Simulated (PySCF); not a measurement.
**GeHF (SMILES [F][GeH]) at PBE0/STO-6G**

What is the vertical singlet–triplet gap of GeHF at PBE0/STO-6G? Input form: a Python script.

The calculation is run with PySCF 2.14.0.

4 further runs of the same task are left out: 4 set aside as unsound or not needed.

### 1 The system as given

GeHF has 3 atoms, charge 0, and is taken as a singlet. SMILES: `[F][GeH]`. The shape is that of a PBE0-D4/def2-TZVP optimisation.

Bond lengths: F1–Ge2 1.757 Å, Ge2–H3 1.609 Å. Angles: F1–Ge2–H3 94.2°.

### 2 The energy at PBE0/STO-6G

run.py reads:

```python
from pyscf import gto, dft

system = gto.Mole()
system.atom = '''
F      1.270085     1.913537     0.887604
Ge    -1.243251     0.368875    -0.634192
H     -0.047621    -2.405054    -0.278546
'''
system.basis = 'sto-6g'
system.max_memory = 1860
system.verbose = 3
system.unit = 'bohr'
system.build()

ks = dft.RKS(system, xc='pbe0')
ks.grids.level = 5
ks.conv_tol = 1e-10
ks.kernel()
if not ks.converged:
    ks = ks.newton().run(ks.mo_coeff, ks.mo_occ)

e_tot = ks.e_tot
print('E(%s) = %.9f' % ('PBE0', e_tot))
```

Launch:

```bash
$ OMP_NUM_THREADS=1 python run.py
```

The log of the run:

```text
converged SCF energy = -2165.17694024394
E(PBE0) = -2165.176940244
```

It took 5.4 s on 1 thread of Arm Neoverse N1, shared host; peak memory 0.2 GiB.

### 3 The triplet

calc.py reads:

```python
from pyscf import gto, dft

molecule = gto.M(
    atom='''
F      1.270085     1.913537     0.887604
Ge    -1.243251     0.368875    -0.634192
H     -0.047621    -2.405054    -0.278546
''',
    max_memory=1860,
    verbose=3,
    unit='bohr',
    spin=2,
    basis='sto-6g',
)

mf = dft.UKS(molecule, xc='pbe0')
mf.conv_tol = 1e-10
mf.grids.level = 5
mf.kernel()
if not mf.converged:
    mf = mf.newton().run(mf.mo_coeff, mf.mo_occ)

etot = mf.e_tot
print('E = %.10f Eh' % etot)
```

Launch:

```bash
$ OMP_NUM_THREADS=1 python calc.py
```

The log of the run:

```text
WARN: HOMO -0.333304783097118 >= LUMO -0.460460437625579

converged SCF energy = -2165.11613264342  <S^2> = 2.0018761  2S+1 = 3.0012505
E = -2165.1161326434 Eh
```

It took 9.6 s on 1 thread of Arm Neoverse N1, shared host; peak memory 0.21 GiB.

### 4 What came out

Level: PBE0/STO-6G.

| quantity | value |
| --- | --- |
| singlet: total energy | -2165.17694 Eh |
| singlet: dipole moment | 0.23 D |
| singlet: HOMO energy | -3.41 eV |
| singlet: LUMO energy | 0.84 eV |
| singlet: HOMO–LUMO gap | 4.25 eV |
| triplet: total energy | -2165.11613 Eh |
| triplet: dipole moment | 0.51 D |
| triplet: HOMO energy (highest over α and β) | -2.04 eV |
| triplet: LUMO energy (lowest over α and β) | -1.13 eV |
| triplet: ⟨S²⟩ | 2.002 |
| vertical energy of the triplet above the singlet | 1.655 eV |

**Reading.** At this shape the triplet lies 1.65 eV (160 kJ/mol) above the singlet. In a minimal basis such a difference can be off by several eV, whatever the method. Mulliken charges (singlet) run from -0.19 on F1 to +0.36 on Ge2; they depend strongly on the basis. Mulliken charges (triplet) run from -0.17 on F1 to +0.23 on Ge2; they depend strongly on the basis.
